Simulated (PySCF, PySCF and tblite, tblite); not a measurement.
# C6H8O2: a path driven as rotation about a bond, and NMR exchange, part 2 of 2

PySCF and tblite. Atoms count from 0. Earlier steps stand in the parts before.

### 9 Shieldings, end: PBE0/pcSseg-1 in dimethylsulfoxide

The job: settings as JSON, then the geometry in Å.

```
{"job": {"kind": "nmr", "xc": "PBE0", "basis": "pcSseg-1", "solvent": "dimethylsulfoxide", "pop": false}, "charge": 0, "multiplicity": 1}
C     -1.165725    -1.610604     0.670046
C     -0.586914    -0.446443    -0.008248
C     -0.618228     0.784196    -0.449785
C     -1.259128     2.083675    -0.663306
C      0.663675     0.054136    -0.654861
O      1.772378     0.426381     0.173247
C      2.556929    -0.542459     0.612669
O      3.494881    -0.368033     1.328205
H     -0.557808    -1.877624     1.534886
H     -2.179006    -1.393138     1.000991
H     -1.185316    -2.466762    -0.004951
H     -1.294120     2.311918    -1.728523
H     -2.270016     2.082446    -0.261382
H     -0.675944     2.862406    -0.172913
H      1.003387    -0.290562    -1.628587
H      2.261506    -1.551623     0.242244
```

What it wrote:

```text
coarse grid: 13648 points
cycle   1  E = -383.1495612989  dE =  1.428e+00  |g| = 8.703e-01  |ddm| = 3.789e+00
cycle   2  E = -382.9231935813  dE =  2.264e-01  |g| = 1.419e+00  |ddm| = 1.381e+00
cycle   3  E = -383.2839813295  dE = -3.608e-01  |g| = 1.978e-01  |ddm| = 9.013e-01
cycle   4  E = -383.2905140080  dE = -6.533e-03  |g| = 7.617e-02  |ddm| = 1.739e-01
cycle   5  E = -383.2914244814  dE = -9.105e-04  |g| = 1.837e-02  |ddm| = 5.565e-02
cycle   6  E = -383.2914972722  dE = -7.279e-05  |g| = 3.622e-03  |ddm| = 1.790e-02
cycle   7  E = -383.2914999875  dE = -2.715e-06  |g| = 1.265e-03  |ddm| = 3.887e-03
final grid: 132640 points
cycle   8  E = -383.3604220339  dE = -2.266e-05  |g| = 1.305e-02  |ddm| = 4.494e-02
cycle   9  E = -383.3603912078  dE =  3.083e-05  |g| = 1.873e-02  |ddm| = 2.138e-02
cycle  10  E = -383.3604538653  dE = -6.266e-05  |g| = 1.669e-03  |ddm| = 1.171e-02
cycle  11  E = -383.3604544435  dE = -5.782e-07  |g| = 3.032e-04  |ddm| = 1.193e-03
cycle  12  E = -383.3604544562  dE = -1.266e-08  |g| = 1.582e-04  |ddm| = 3.221e-04
cycle  13  E = -383.3604544608  dE = -4.566e-09  |g| = 2.191e-05  |ddm| = 1.222e-04
cycle  14  E = -383.3604544609  dE = -8.595e-11  |g| = 9.387e-06  |ddm| = 2.431e-05
converged SCF energy = -383.3604544609

GIAO shielding tensors (ppm)
atom      isotropic    diamagn.    paramagn.     s11        s22        s33       span
  0 C      176.335     248.465     -72.130    161.921    178.941    188.143     26.222
  1 C       59.899     262.936    -203.037    -65.851     75.864    169.685    235.535
  2 C       63.033     264.550    -201.517    -65.138     84.601    169.636    234.774
  3 C      176.580     248.637     -72.057    161.162    180.163    188.415     27.253
  4 C      130.525     245.318    -114.794     83.813     84.434    223.327    139.514
  5 O       75.770     403.639    -327.868   -104.906    126.511    205.705    310.611
  6 C       14.332     249.275    -234.944    -73.076     48.193     67.878    140.954
  7 O      -84.557     397.909    -482.465   -379.309   -170.321    295.961    675.270
  8 H       29.465      29.803      -0.338     24.926     27.801     35.667     10.741
  9 H       29.072      28.455       0.617     23.895     27.967     35.355     11.460
 10 H       29.435      28.480       0.955     25.098     26.943     36.264     11.166
 11 H       29.413      27.843       1.571     24.989     26.953     36.299     11.310
 12 H       29.067      28.395       0.672     23.998     27.979     35.224     11.226
 13 H       29.330      29.162       0.167     24.604     27.519     35.866     11.262
 14 H       27.454      32.399      -4.946     22.217     26.494     33.651     11.435
 15 H       23.106      29.093      -5.987     19.854     24.158     25.305      5.451
```

It took 11 s on 1 thread of AMD EPYC 9R45, shared host; peak memory 0.89 GiB.

This run: HOMO -7.42 eV, LUMO 0.16 eV; dipole 6.43 D.

### 10 Kinetics and line shapes

The job: settings as JSON, then the geometry in Å.

```
{"job": {"smiles": "CC1=C(C)C1OC=O", "charge": 0, "mult": 1, "motion": "rotation", "what": "ester", "atoms": [6, 5], "drives": [{"terms": [["t", [7, 6, 5, 4], 0.5], ["t", [15, 6, 5, 4], 0.5]], "by": 180, "n": 12}], "study": "path", "level": {"kind": "nmr", "xc": "PBE0", "basis": "pcSseg-1", "solvent": "dimethylsulfoxide"}, "fields": [90, 100, 600], "first": 1, "seed": 826, "kind": "path"}, "charge": 0, "multiplicity": 1}
C     -1.572671    -1.717881     0.447385
C     -0.761694    -0.584402    -0.007365
C     -0.594720     0.663489    -0.362794
C     -1.071621     2.025892    -0.619160
C      0.634397    -0.178979    -0.335787
O      1.537199     0.016484     0.772703
C      2.814908    -0.213969     0.578536
O      3.351675    -0.577600    -0.428960
H     -1.224615    -2.051242     1.424929
H     -2.620579    -1.433803     0.518512
H     -1.471402    -2.552043    -0.246912
H     -0.817840     2.325234    -1.636094
H     -2.149749     2.084992    -0.484767
H     -0.586470     2.721150     0.065791
H      1.170805    -0.502940    -1.220523
H      3.354778    -0.015436     1.523094
```

What it wrote:

```text
stationary points (kcal/mol above the start)
  n  kind          group   xTB      DFT    lowest mode
  0  minimum      Cs       0.00     0.00      18.0
  1  saddle       C1      14.59    11.24    -268.8
  2  minimum      C1       4.29     1.03      15.2

GFN2-xTB energies: T/K, barrier G, reaction G (kcal/mol), k forward, k back (1/s)
 150.00    13.67     3.85   7.56e-08     0.0153
 200.00    13.72     3.80    0.00841       59.9
 250.00    13.79     3.75       9.16   8.76e+03
 298.15    13.87     3.71        849   2.22e+05
 350.00    13.96     3.66   2.78e+04   2.69e+06
 400.00    14.07     3.61   3.44e+05   1.62e+07
 500.00    14.30     3.53   1.17e+07   2.03e+08

PBE0/pcSseg-1 + D3(BJ), IEF-PCM dimethylsulfoxide energies: T/K, barrier G, reaction G (kcal/mol), k forward, k back (1/s)
 150.00    10.32     0.58     0.0058     0.0206
 200.00    10.37     0.54       38.7       75.1
 250.00    10.44     0.49   7.81e+03   1.05e+04
 298.15    10.52     0.45   2.43e+05   2.58e+05
 350.00    10.61     0.40   3.45e+06   3.05e+06
 400.00    10.71     0.35   2.33e+07   1.81e+07
 500.00    10.95     0.26   3.41e+08   2.22e+08
```

Barriers by level (kcal/mol; entropies in cal/(mol K)). Zero-point and thermal terms come from xTB in every row. ΔG‡ leaves symmetry out; the rate counts equivalent paths (a factor of 2); effective ΔG‡, where given, is the barrier that would give that rate by Eyring's equation alone:

| level | ΔE‡ | with zero-point | ΔH‡ | ΔS‡ | ΔG‡ (298 K) | ΔE of reaction | k at 298 K (1/s) | effective ΔG‡ |
| --- | --- | --- | --- | --- | --- | --- | --- | --- |
| GFN2-xTB | 14.59 | 13.59 | 13.39 | -1.6 | 13.87 | 4.29 | 8.5e+02 | 13.46 |
| PBE0/pcSseg-1 + D3(BJ), IEF-PCM dimethylsulfoxide | 11.24 | 10.24 | 10.04 | -1.6 | 10.52 | 1.03 | 2.4e+05 | 10.11 |

Sites that the driver pairs across this motion, and where their lines would merge (no couplings; faster rotations, inversion at nitrogen or exchange between molecules can average them sooner):

| nucleus | sites: shielding (ppm) | proton frequency (MHz) | spread (Hz) | coalescence (K) | lines at 298 K |
| --- | --- | --- | --- | --- | --- |
| $^{17}$O | O7: -67.7; O7 (end): -84.6 | 600 | 1373 | 234 | – |
| $^{17}$O | O5: 85.3; O5 (end): 75.8 | 600 | 776 | 228 | – |
| $^{1}$H | H14: 26.43; H14 (end): 27.45 | 600 | 615 | 226 | – |
| $^{13}$C | C1, C2: 63.9; C1 (end): 59.9; C2 (end): 63.0 | 600 | 602 | 226 | 1 |
| $^{13}$C | C6: 17.2; C6 (end): 14.3 | 600 | 431 | 222 | – |
| $^{13}$C | C4: 132.3; C4 (end): 130.5 | 600 | 273 | 218 | – |
| $^{1}$H | H15: 23.39; H15 (end): 23.11 | 600 | 171 | 213 | – |
| $^{13}$C | C0, C3: 176.8; C0 (end): 176.3; C3 (end): 176.6 | 600 | 70 | 204 | 1 |

Rows that set an atom against itself at the end compare its shielding in the two forms.

Lines of quadrupolar nuclei are broad, so their coalescence could hardly be seen.

### 11 Results

This closing draws on all 2 parts.

| quantity | value |
| --- | --- |
| barrier (PBE0/pcSseg-1 + D3(BJ), IEF-PCM dimethylsulfoxide) | ΔE‡ 11.2, ΔG‡(298 K) 10.5 kcal/mol |
| barrier (GFN2-xTB) | ΔE‡ 14.6 kcal/mol |
| rate at 298 K | 2.4e+05 s⁻¹ |
| end of the path | 1.0 kcal/mol from the start |
| coalescence of $^{13}$C C1 | 226 K at 600 MHz |

What this shows: The barrier is 11.2 kcal/mol at the DFT level (xTB: 14.6); with thermal terms and the count of paths the DFT value gives a rate of 2.4e+05 s⁻¹ at 298 K. An error of 1.4 kcal/mol changes that rate tenfold. The $^{13}$C lines of C1 and its partners, 602 Hz apart at 600 MHz, merge at 226 K, so by this path alone the exchange at 298 K is fast for them; other paths were not followed. It was not proven that each saddle links the two ends.
